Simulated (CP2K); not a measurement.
# GaSiH5S2O (SMILES [SiH3][O][Ga]([SH])[SH]): GFN2-xTB

What is the vertical electron affinity of GaSiH5S2O at GFN2-xTB? 

Program for the calculation: CP2K 2026.2.

5 further runs of the same task are left out: 1 that didn't finish, 4 set aside as unsound or not needed.

**1. Starting point**

GaSiH5S2O has 10 atoms, charge 0, and is taken as a singlet. SMILES: `[SiH3][O][Ga]([SH])[SH]`. The shape comes from GFN2-xTB, which is rough for such elements, and wasn't checked as a minimum. This is one conformer, not always the lowest.

Bond lengths: Si1–O2 1.633 Å, O2–Ga3 1.758 Å, Ga3–S4 2.230 Å, Ga3–S5 2.228 Å, Si1–H6 1.464 Å, Si1–H7 1.464 Å, Si1–H8 1.463 Å, S4–H9 1.330 Å, S5–H10 1.329 Å. Some angles: Si1–O2–Ga3 178.7°, O2–Ga3–S4 114.1°, O2–Ga3–S5 114.1°, S4–Ga3–S5 131.8°, O2–Si1–H6 106.1°, O2–Si1–H7 106.5°, O2–Si1–H8 106.1°, Ga3–S4–H9 91.2°, Ga3–S5–H10 91.1°, H6–Si1–H7 112.5°.

**2. Energy and forces at GFN2-xTB**

The input, qs.inp:

```
&GLOBAL
   PROJECT_NAME qs
   RUN_TYPE ENERGY_FORCE
   PRINT_LEVEL MEDIUM
&END GLOBAL

&FORCE_EVAL
   METHOD Quickstep
   &DFT
      CHARGE 0
      MULTIPLICITY 1
      &QS
         METHOD XTB
         EPS_DEFAULT 1.0E-10
         &XTB
            GFN_TYPE TBLITE
            &TBLITE
               METHOD GFN2
            &END TBLITE
            CHECK_ATOMIC_CHARGES F
         &END XTB
      &END QS
      &POISSON
         PERIODIC NONE
         POISSON_SOLVER ANALYTIC
      &END POISSON
      &SCF
         SCF_GUESS ATOMIC
         EPS_SCF 1.0E-06
         MAX_SCF 150
         ADDED_MOS 4
         &DIAGONALIZATION
            ALGORITHM STANDARD
         &END DIAGONALIZATION
         &MIXING
            METHOD DIRECT_P_MIXING
            ALPHA 0.4
         &END MIXING
      &END SCF
      &PRINT
         &MOMENTS
            PERIODIC F
            REFERENCE COM
            MAX_MOMENT 1
         &END MOMENTS
         &MO ON
            ENERGIES T
            OCCUPATION_NUMBERS T
            NDIGITS 6
            &EACH
               QS_SCF 0
            &END EACH
            ADD_LAST NUMERIC
         &END MO
         &HIRSHFELD OFF
         &END HIRSHFELD
      &END PRINT
   &END DFT
   &SUBSYS
      &CELL
         ABC [angstrom] 20.3 20.9 19
         PERIODIC NONE
      &END CELL
      &COORD
         SCALED T
         Si   0.51118892   0.40581842   0.50081000
         O    0.50614803   0.48378158   0.50146895
         Ga   0.49945246   0.56763947   0.50052421
         S    0.41376970   0.60547919   0.56103947
         S    0.57820813   0.61668636   0.43917000
         H    0.50447660   0.38540072   0.57414053
         H    0.57579631   0.39006388   0.47123105
         H    0.45695296   0.38331364   0.45655842
         H    0.39492833   0.54651507   0.57808053
         H    0.60507167   0.56084569   0.42191947
      &END COORD
   &END SUBSYS
   &PRINT
      &FORCES ON
      &END FORCES
   &END PRINT
&END FORCE_EVAL
```

Command:

```
OMP_NUM_THREADS=1 cp2k.psmp -i qs.inp -o qs.out
```

Log (excerpt; [...] marks lines left out):

```text
CP2K| version string:                                       CP2K version 2026.2
[...]
 GLOBAL| Method name                                                        CP2K
[...]
 GLOBAL| Run type                                                   ENERGY_FORCE
[...]
                             - Atoms:                                         10
[...]
                             - Spherical basis functions:                     45
[...]
 Number of electrons:                                                         30
[...]
  *** SCF run converged in    16 steps ***
[...]
  Fermi energy:                                                -0.33360812522415
[...]
 TB_DIPOLE| Moment [Debye]          0.10988051      -2.01897008      -0.03321577
 TB_DIPOLE| Derivative [a.u.]       0.00000000       0.00000000       0.00000000
[...]
 ENERGY| Total FORCE_EVAL ( QS ) energy [hartree]            -16.198268402205521
 FORCES| Atomic forces [hartree/bohr]
 FORCES|   Atom     x               y               z               |f|
 FORCES|      1  5.50411762E-05  3.56047413E-05  1.10146177E-04   1.28177256E-04
 FORCES|      2 -1.82205641E-04  1.37942672E-04 -1.63288313E-04   2.80873904E-04
 FORCES|      3 -2.19876782E-04 -8.15490864E-05  2.43657677E-04   3.38179119E-04
 FORCES|      4  1.01383043E-04 -2.07794968E-04 -7.02075714E-05   2.41632724E-04
 FORCES|      5 -4.58563953E-05  2.59728018E-04 -7.46371676E-06   2.63850638E-04
 FORCES|      6  3.10940385E-05 -2.06097160E-06 -3.38379528E-06   3.13454447E-05
 FORCES|      7  7.06423462E-05 -4.49633781E-05  2.30229069E-07   8.37382795E-05
 FORCES|      8 -5.83226018E-05 -2.01079182E-05 -4.68390806E-05   7.74580772E-05
 FORCES|      9  8.60980732E-05  1.49387354E-04 -1.99193962E-05   1.73569128E-04
 FORCES|     10  1.62002743E-04 -2.26186463E-04 -4.29322101E-05   2.81510887E-04
 FORCES| Sum     1.08149167E-17 -1.33627918E-16 -1.89870905E-17
 FORCES| Total atomic force                                       1.35402705E-16
[...]
```

It took 0.44 s on 1 thread of Arm Neoverse N1, shared host; peak memory 0.14 GiB.

**3. The doublet anion, same level**

The input, run.inp:

```
&FORCE_EVAL
  METHOD Quickstep
  &DFT
    CHARGE -1
    MULTIPLICITY 2
    UKS T
    &QS
      METHOD XTB
      EPS_DEFAULT 1.0E-10
      &XTB
        GFN_TYPE TBLITE
        &TBLITE
          METHOD GFN2
        &END TBLITE
        CHECK_ATOMIC_CHARGES F
      &END XTB
    &END QS
    # no periodic images
    &POISSON
      PERIODIC NONE
      POISSON_SOLVER ANALYTIC
    &END POISSON
    # SCF settings
    &SCF
      SCF_GUESS ATOMIC
      EPS_SCF 1.0E-06
      MAX_SCF 150
      ADDED_MOS 8
      &DIAGONALIZATION
        ALGORITHM STANDARD
      &END DIAGONALIZATION
      &MIXING
        METHOD DIRECT_P_MIXING
        ALPHA 0.4
      &END MIXING
      &SMEAR ON
        METHOD FERMI_DIRAC
        ELECTRONIC_TEMPERATURE [K] 300
      &END SMEAR
    &END SCF
    # extra output
    &PRINT
      &MOMENTS
        PERIODIC F
        REFERENCE COM
        MAX_MOMENT 1
      &END MOMENTS
      &MO ON
        ENERGIES T
        OCCUPATION_NUMBERS T
        NDIGITS 6
        &EACH
          QS_SCF 0
        &END EACH
        ADD_LAST NUMERIC
      &END MO
      &HIRSHFELD OFF
      &END HIRSHFELD
    &END PRINT
  &END DFT
  &SUBSYS
    &CELL
      ABC 20.3 20.9 19
      PERIODIC NONE
    &END CELL
    &COORD
      SCALED T
      Si   0.51118892   0.40581842   0.50081000
      O    0.50614803   0.48378158   0.50146895
      Ga   0.49945246   0.56763947   0.50052421
      S    0.41376970   0.60547919   0.56103947
      S    0.57820813   0.61668636   0.43917000
      H    0.50447660   0.38540072   0.57414053
      H    0.57579631   0.39006388   0.47123105
      H    0.45695296   0.38331364   0.45655842
      H    0.39492833   0.54651507   0.57808053
      H    0.60507167   0.56084569   0.42191947
    &END COORD
  &END SUBSYS
  # extra output
  &PRINT
    &FORCES ON
    &END FORCES
  &END PRINT
&END FORCE_EVAL

&GLOBAL
  PROJECT_NAME run
  RUN_TYPE ENERGY_FORCE
  PRINT_LEVEL MEDIUM
&END GLOBAL
```

Command:

```
OMP_NUM_THREADS=1 cp2k.psmp -i run.inp > run.out 2>&1
```

Log (excerpt; [...] marks lines left out):

```text
CP2K| version string:                                       CP2K version 2026.2
[...]
 GLOBAL| Method name                                                        CP2K
[...]
 GLOBAL| Run type                                                   ENERGY_FORCE
[...]
                             - Atoms:                                         10
[...]
                             - Spherical basis functions:                     45
[...]
 Number of electrons:                                                         16
[...]
  *** SCF run converged in    19 steps ***
[...]
  Fermi energy:                                                -0.11488405988062
[...]
 TB_DIPOLE| Moment [Debye]          0.16206010      -2.64369244      -0.01871884
 TB_DIPOLE| Derivative [a.u.]       0.00000000       0.00000000       0.00000000
[...]
 ENERGY| Total FORCE_EVAL ( QS ) energy [hartree]            -16.408063316108109
 FORCES| Atomic forces [hartree/bohr]
 FORCES|   Atom     x               y               z               |f|
 FORCES|      1 -1.42413431E-03  2.41200355E-02  3.30339079E-04   2.41643000E-02
 FORCES|      2  3.17238927E-03 -4.79119973E-02 -6.24608048E-05   4.80169495E-02
 FORCES|      3  2.63558861E-04 -5.71035226E-03  2.86062720E-04   5.72358437E-03
 FORCES|      4 -3.60313344E-02  1.58209928E-02  2.38023406E-02   4.59903499E-02
 FORCES|      5  3.32106778E-02  2.11652906E-02 -2.42823053E-02   4.62660674E-02
 FORCES|      6  2.30586135E-04 -3.49299276E-03  6.91339819E-04   3.56820951E-03
 FORCES|      7  9.25457094E-04 -3.42390729E-03 -2.59659104E-04   3.55626697E-03
 FORCES|      8 -4.17775345E-04 -3.47651557E-03 -5.22368974E-04   3.54027769E-03
 FORCES|      9  3.94559827E-03  1.92671303E-03 -2.73354189E-03   5.17225483E-03
 FORCES|     10 -3.87502342E-03  9.82733330E-04  2.75025385E-03   4.85236721E-03
 FORCES| Sum    -3.55618313E-17 -3.90312782E-17  2.99239800E-17
 FORCES| Total atomic force                                       6.06920843E-17
[...]
```

Run time: 0.5 s. Hardware: 1 thread of Arm Neoverse N1, shared host; peak memory 0.14 GiB.

**4. Results**

At GFN2-xTB:

```
                                                    quantity         value
                             singlet GaSiH5S2O: total energy  -16.19827 Eh
singlet GaSiH5S2O: dipole moment (from atomic charges alone)        2.02 D
                              singlet GaSiH5S2O: HOMO energy     -11.27 eV
                              singlet GaSiH5S2O: LUMO energy      -8.18 eV
                            singlet GaSiH5S2O: HOMO–LUMO gap       3.09 eV
                 singlet GaSiH5S2O: largest force on an atom    0.017 eV/Å
                                 doublet anion: total energy  -16.40806 Eh
           doublet anion: HOMO energy (highest over α and β)      -3.23 eV
            doublet anion: LUMO energy (lowest over α and β)      -3.02 eV
                     doublet anion: largest force on an atom    2.469 eV/Å
           vertical electron affinity (to the doublet anion)      5.709 eV
```

At fixed nuclei the extra electron is bound by 5.71 eV (132 kcal/mol). A minimal valence basis can't be trusted even for the sign of an electron affinity. No empirical shift is applied, and without it xTB methods put this difference several eV too high. The dipole (singlet GaSiH5S2O) comes from point charges on the atoms alone, without atomic dipoles, so it is partial.
